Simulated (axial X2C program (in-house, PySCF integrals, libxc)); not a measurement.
# TeZr⁺: bond curves with and without spin–orbit coupling, part 2 of 2

Computed with an in-house X2C program for linear molecules on PySCF integrals; all-electron X2C, Te dyall-cv3z, Zr dyall-cv3z. The steps go on from the part before.

### Step 9. PBE0, 2c

State followed: Ω = 3/2 (excess of +ω over −ω: ω = 3/2). The scan is laid around 2.516 Å, a first estimate of the minimum, and this SCF restarts from the orbitals of the search.

The SCF at the reference distance of 2.516 Å:

```text
two-component X2C + atomic mean field  PBE0
basis functions 285  fitting functions 1365  grid points 5805
iter        total energy     max residual
   1     -10383.556371183     3.73e+00
   2     -10387.044209817     2.34e-02
   3     -10387.040907070     3.17e-02
   4     -10387.070675142     4.50e-03
   5     -10387.070000955     6.19e-03
   6     -10387.071064606     1.88e-03
   7     -10387.071166563     2.16e-04
   8     -10387.071169885     1.10e-04
   9     -10387.071172101     7.86e-05
  10     -10387.071174197     3.75e-05
  11     -10387.071174833     8.36e-06
  12     -10387.071174848     6.63e-06
  13     -10387.071174851     1.83e-06
  14     -10387.071174851     5.10e-07
converged
one-electron -15135.40159879  Coulomb 4608.36861353  exact exchange -71.88307298  xc functional -219.98855379  nuclear repulsion 437.47559567  atomic mean-field constant -5.64215850
```

Along the bond, energies from the lowest point:

```tsv
R (Å)	E (eV)	μ (D)	HOMO (eV)	LUMO (eV)	iterations
2.189	1.3980	7.55	-10.35	-8.27	14
2.290	0.5585	8.05	-10.46	-8.28	14
2.365	0.2091	8.38	-10.55	-8.29	14
2.441	0.0375	8.68	-10.64	-8.31	14
2.516	0.0000	8.93	-10.72	-8.33	14
2.604	0.0756	9.15	-10.78	-8.34	17
2.692	0.2327	9.27	-10.80	-8.32	17
2.805	0.4983	9.31	-10.76	-8.26	18
2.944	0.8629	9.28	-10.60	-8.18	18
3.145	1.3956	9.20	-10.42	-8.11	20
```

Dipoles are positive if Zr is the positive end and refer to the centre of mass.

Outer spinors at the reference distance:

```csv
ω,occupied,ε (eV),atomic character,λ mixture
1/2,yes,-20.88,"67% Te s, 11% Zr d, 10% Zr p",100% σ
-1/2,yes,-20.50,"66% Te s, 11% Zr d, 10% Zr p",100% σ
-1/2,yes,-12.19,"65% Te p, 19% Zr d, 7% Zr s","76% σ, 24% π"
1/2,yes,-12.13,"66% Te p, 19% Zr d, 7% Zr s","80% σ, 20% π"
-1/2,yes,-11.52,"60% Te p, 25% Zr d, 4% Zr f","76% π, 24% σ"
1/2,yes,-11.48,"48% Te p, 40% Zr d, 3% Zr p","81% π, 19% σ"
-3/2,yes,-11.23,"49% Zr d, 42% Te p, 3% Zr p",100% π
3/2,yes,-11.23,"58% Te p, 29% Zr d, 5% Zr f","99% π, 1% δ"
3/2,yes,-10.72,99% Zr d,"99% δ, 1% π"
-1/2,no,-8.33,"53% Zr s, 40% Zr d, 4% Te p",100% σ
-5/2,no,-7.82,99% Zr d,100% δ
1/2,no,-7.57,"44% Zr d, 28% Zr s, 15% Te p","53% π, 47% σ"
1/2,no,-7.46,"46% Zr d, 28% Zr s, 12% Te p","53% σ, 47% π"
```

PBE0 fields in the half plane through the axis: z from -2.4 to 4.8 Å across, distance from the axis 0.15 to 2.25 Å upwards; Te lies at z = 0 and Zr at z = 2.516 Å; the ELF is damped to zero where the density is low.

log10 density (e/bohr³). Ten even steps from '0' (-4.58 ) to '9' (1.83 ):
```
0011122222222222211111000
0112223333333332222221100
1122333444433333333222110
1223344444444444443332211
1233445555544445554433221
2234455666555555665543321
2234456777655556776544322
2334556898655567996654322
```

ELF. Ten even steps from ' ' (0.00 ) to '@' (0.82 ):
```
          ..::------====--::                      
      ..--==++++**********==..                    
    ..--++####%%%%%%%%%%%%++::                    
  ..--**%%%%@@%%%%%%@@@@@@++::..........          
  --**%%@@@@%%**++**%%@@@@++::--++++==::....      
..==##@@@@%%==----::==%%%%====%%@@@@%%++::....    
::++%%@@@@**--##@@%%--++##--**%%::--@@%%==::....  
::**%%@@@@==++**@@**++--**--##::%%@@==@@++::....  
```

Re = 2.503 Å, ωe = 302 cm⁻¹, ωexe = 1.03 cm⁻¹, Be = 0.05063 cm⁻¹, De = 3.51 eV, μ = 8.89 D.

### Step 10. HF, 2c

The SCF at the reference distance of 2.516 Å:

```text
two-component X2C + atomic mean field  HF
basis functions 285  fitting functions 1365  grid points 5805
iter        total energy     max residual
   1     -10382.731839987     2.63e-01
   2     -10382.767189916     1.74e-02
   3     -10382.767982699     1.34e-02
   4     -10382.773102042     3.43e-03
   5     -10382.773991173     2.48e-03
   6     -10382.774850889     2.61e-03
   7     -10382.775934773     2.65e-03
   8     -10382.778025896     2.11e-03
   9     -10382.781128274     1.49e-03
  10     -10382.779752753     2.33e-03
  11     -10382.780806925     1.42e-03
  12     -10382.781321825     6.60e-04
  13     -10382.781384411     4.63e-04
  14     -10382.781417629     5.56e-04
  15     -10382.781415963     5.49e-04
  16     -10382.781405004     5.75e-04
  17     -10382.781445129     5.01e-04
  18     -10382.781594407     7.02e-04
  19     -10382.781531085     5.16e-04
  20     -10382.781497906     5.66e-04
  21     -10382.781302598     4.49e-04
  22     -10382.781367207     4.49e-04
  23     -10382.731839987     4.00e-01
  24     -10382.767128031     1.65e-02
  25     -10382.770434940     7.78e-02
  26     -10382.773435886     1.03e-02
  27     -10382.774763912     1.32e-02
  28     -10382.778007443     6.22e-02
  29     -10382.779468639     3.27e-02
  30     -10382.781115041     1.32e-02
  31     -10382.781254045     6.73e-03
  32     -10382.781341416     1.36e-03
  33     -10382.781398718     3.67e-03
  34     -10382.781448900     3.30e-03
  35     -10382.781569475     1.25e-03
  36     -10382.781756779     1.95e-03
  37     -10382.781918460     2.79e-03
  38     -10382.782056125     2.33e-03
  39     -10382.782086267     1.28e-03
  40     -10382.782094383     3.50e-04
  41     -10382.782098418     7.10e-04
  42     -10382.782100830     3.15e-04
  43     -10382.782102022     1.20e-04
  44     -10382.782102582     1.47e-04
  45     -10382.782102811     8.25e-05
  46     -10382.782102903     3.42e-05
  47     -10382.782102946     3.11e-05
  48     -10382.782102967     2.54e-05
  49     -10382.782102978     8.28e-06
  50     -10382.782102982     7.84e-06
  51     -10382.782102984     6.89e-06
  52     -10382.782102985     3.24e-06
  53     -10382.782102985     1.84e-06
converged
one-electron -15133.92623929  Coulomb 4607.02047859  exact exchange -287.70977946  xc functional 0.00000000  nuclear repulsion 437.47559567  atomic mean-field constant -5.64215850
```

No constants are quoted: the dipole of the solution doesn't run smoothly along the scan, a sign that its character may change, so the fit is set aside.

### Step 11. BHandHLYP, 2c

Output at 2.516 Å:

```text
two-component X2C + atomic mean field  BHandHLYP
basis functions 285  fitting functions 1365  grid points 5805
iter        total energy     max residual
   1     -10387.698562016     8.76e-02
   2     -10387.699904518     8.86e-03
   3     -10387.689002999     1.85e-02
   4     -10387.701850151     5.75e-04
   5     -10387.701870314     4.73e-04
   6     -10387.701877984     1.28e-04
   7     -10387.701882503     8.69e-05
   8     -10387.701885757     9.71e-05
   9     -10387.701888635     7.29e-05
  10     -10387.701890431     5.51e-05
  11     -10387.701891295     2.17e-05
  12     -10387.701891599     1.05e-05
  13     -10387.701891653     8.25e-06
  14     -10387.701891668     5.18e-06
  15     -10387.701891673     2.84e-06
  16     -10387.701891674     1.12e-06
converged
one-electron -15135.01454495  Coulomb 4607.99928553  exact exchange -143.78420190  xc functional -148.73586752  nuclear repulsion 437.47559567  atomic mean-field constant -5.64215850
```

Re = 2.509 Å, ωe = 295.8 cm⁻¹, ωexe = 1.49 cm⁻¹, Be = 0.05041 cm⁻¹, De = 2.74 eV, μ = 9.48 D.

### Step 12. MP2 and beyond, 2c

Correlated methods: 9 electrons correlated (frozen shells, counted by type: Te 4 s, 3 p, 2 d; Zr 4 s, 3 p, 1 d), 359 virtual spinors in MP2, 90 natural virtuals in coupled cluster.

Output of the correlated part at 2.516 Å:

```text
correlated 9  virtual 359  natural virtual 90  E(MP2) -0.164137155  MP2 remainder -0.005737277
iter   CCSD correlation   residual
   1     -0.170567362   1.47e-01
   2     -0.178343457   9.10e-02
   3     -0.185196555   6.37e-02
   4     -0.189302292   4.08e-02
   5     -0.191397848   1.92e-02
   6     -0.191849138   7.78e-03
   7     -0.192080439   2.89e-03
   8     -0.192023490   1.31e-03
   9     -0.192035995   5.95e-04
  10     -0.192035968   2.74e-04
  11     -0.192032380   1.41e-04
  12     -0.192033889   8.21e-05
  13     -0.192032071   4.31e-05
  14     -0.192031770   2.15e-05
  15     -0.192031521   1.06e-05
  16     -0.192031444   5.30e-06
  17     -0.192031457   2.91e-06
(T) -0.013806596  T1 0.1335  D1 0.3158  max T2 0.108
```

MP2: No constants are quoted: the dipole of the HF reference doesn't run smoothly along the scan, a sign that its character may change, so the fit is set aside.

CCSD: No constants are quoted: the dipole of the HF reference doesn't run smoothly along the scan, a sign that its character may change, so the fit is set aside.

CCSD(T): No constants are quoted: the dipole of the HF reference doesn't run smoothly along the scan, a sign that its character may change, so the fit is set aside.

### Step 13. A higher determinant, 2c

State: Ω = 5/2 (excess of +ω over −ω: ω = 5/2).

Output at the reference distance:

```text
two-component X2C + atomic mean field  PBE0
basis functions 285  fitting functions 1365  grid points 5805
iter        total energy     max residual
   1     -10383.553035065     3.73e+00
   2     -10387.041146718     2.34e-02
   3     -10387.037912882     3.16e-02
   4     -10387.067627551     4.33e-03
   5     -10387.067038827     5.93e-03
   6     -10387.067975421     1.94e-03
   7     -10387.068084077     2.17e-04
   8     -10387.068087373     1.07e-04
   9     -10387.068089491     7.57e-05
  10     -10387.068091448     3.67e-05
  11     -10387.068092043     8.78e-06
  12     -10387.068092058     7.51e-06
  13     -10387.068092061     1.82e-06
  14     -10387.068092062     5.19e-07
converged
one-electron -15135.34623961  Coulomb 4608.31555517  exact exchange -71.88342448  xc functional -219.98742030  nuclear repulsion 437.47559567  atomic mean-field constant -5.64215850
```

```tsv
R (Å)	E above the lowest PBE0 point (eV)
2.189	1.483
2.290	0.644
2.365	0.295
2.441	0.123
2.516	0.084
2.604	0.157
2.692	0.311
2.805	0.571
2.944	0.928
```

Re = 2.505 Å, ωe = 299.8 cm⁻¹, ωexe = 1.04 cm⁻¹, Be = 0.05058 cm⁻¹, μ = 8.86 D. Te = 0.08 eV. As a difference of two determinants it need not be a gap between pure terms.

### Step 14. The 2c curves together

Energy (eV) of the followed determinant, 2c, from each level's lowest point:

```tsv
R (Å)	PBE0	HF (dipole not smooth)	MP2 (HF's dipole not smooth)	CCSD (HF's dipole not smooth)	CCSD(T) (HF's dipole not smooth)	BHandHLYP
2.189	1.398	2.126	1.055	n/a	n/a	1.464
2.290	0.559	1.138	0.263	0.689	0.654	0.591
2.365	0.209	0.670	0.034	0.289	0.264	0.226
2.441	0.037	0.362	0.000	0.075	0.064	0.044
2.516	0.000	0.165	0.054	0.000	0.000	0.000
2.604	0.076	0.039	0.141	0.034	0.044	0.065
2.692	0.233	0.000	0.248	0.156	0.178	0.202
2.805	0.498	0.046	0.428	0.390	0.429	0.427
2.944	0.863	0.170	0.941	n/a	n/a	0.734
3.145	1.396	0.351	1.412	n/a	n/a	1.208
```

Time for the job: 4.4 min (1 thread of Intel Xeon 6975P-C (Granite Rapids), shared host); peak memory 0.77 GiB.

### Step 15. Constants

This closing draws on all 2 parts.

Lowest determinant that the search found at its distance, spin-free: M_S = 1/2, Λ = 2 (beyond closed shells: δ+α).

Lowest determinant that the search found at its distance, 2c: Ω = 3/2 (excess of +ω over −ω: ω = 3/2).

```json
{"Hamiltonian": "spin-free", "level": "PBE0", "Re (Å)": "2.500", "ωe (cm⁻¹)": "305", "De (eV)": "3.74", "μ (D)": "8.94"}
{"Hamiltonian": "spin-free", "level": "HF", "Re (Å)": "2.707", "ωe (cm⁻¹)": "210.0", "De (eV)": "1.22", "μ (D)": "10.52"}
{"Hamiltonian": "spin-free", "level": "CCSD", "Re (Å)": "2.535", "ωe (cm⁻¹)": "284.1", "De (eV)": "3.11", "μ (D)": "n/a"}
{"Hamiltonian": "spin-free", "level": "CCSD(T)", "Re (Å)": "2.525", "ωe (cm⁻¹)": "288.2", "De (eV)": "3.40", "μ (D)": "n/a"}
{"Hamiltonian": "spin-free", "level": "BHandHLYP", "Re (Å)": "2.506", "ωe (cm⁻¹)": "297.4", "De (eV)": "3.06", "μ (D)": "9.55"}
{"Hamiltonian": "2c", "level": "PBE0", "Re (Å)": "2.503", "ωe (cm⁻¹)": "302", "De (eV)": "3.51", "μ (D)": "8.89"}
{"Hamiltonian": "2c", "level": "BHandHLYP", "Re (Å)": "2.509", "ωe (cm⁻¹)": "295.8", "De (eV)": "2.74", "μ (D)": "9.48"}
```

Dipoles are positive if Zr is the positive end and refer to the centre of mass. No constants: spin-free MP2 (the reference is strongly spin-contaminated); 2c HF (the dipole of the solution doesn't run smoothly along the scan, a sign that its character may change, so the fit is set aside); 2c MP2 (the dipole of the HF reference doesn't run smoothly along the scan, a sign that its character may change, so the fit is set aside); 2c CCSD (the dipole of the HF reference doesn't run smoothly along the scan, a sign that its character may change, so the fit is set aside); 2c CCSD(T) (the dipole of the HF reference doesn't run smoothly along the scan, a sign that its character may change, so the fit is set aside). Spin-free ⟨S²⟩ is off its pure value at PBE0 0.85, HF 1.70, BHandHLYP 0.88.

Time per point (s) on 1 thread of Intel Xeon 6975P-C (Granite Rapids), shared host (2c runs); the times are rough: PBE0 1.9, BHandHLYP 2.2.

**Reading.** At PBE0, going from spin-free to two-component changes Re by +3 mÅ, ωe by -0.9 %; the spin-free picture holds up (part of it comes from the scalar share of the two-electron terms). It costs about 1.5 times the time. De moves by -0.24 eV; both De rest on single-determinant atoms, which can miss part of an open shell's spin–orbit lowering.

De refers to Te + Zr+, each in the lowest determinant found, which need not be this curve's own limit. The state is a single determinant with fixed occupations, the lowest that a limited PBE0 search found. Dissociation energies refer to the lowest single-determinant-based atoms at the same level and basis. Density functionals use the spin component along the axis (collinear). CCSD and (T) use frozen natural virtuals with an MP2 correction for the truncation. The spin-free determinant is spin-contaminated at some levels. With the outer-core shells frozen, correlated bond lengths of heavy atoms tend to come out a few hundredths of an ångström too long. T1 at Re is 0.094 (Lee–Taylor), above the customary mark of 0.02.
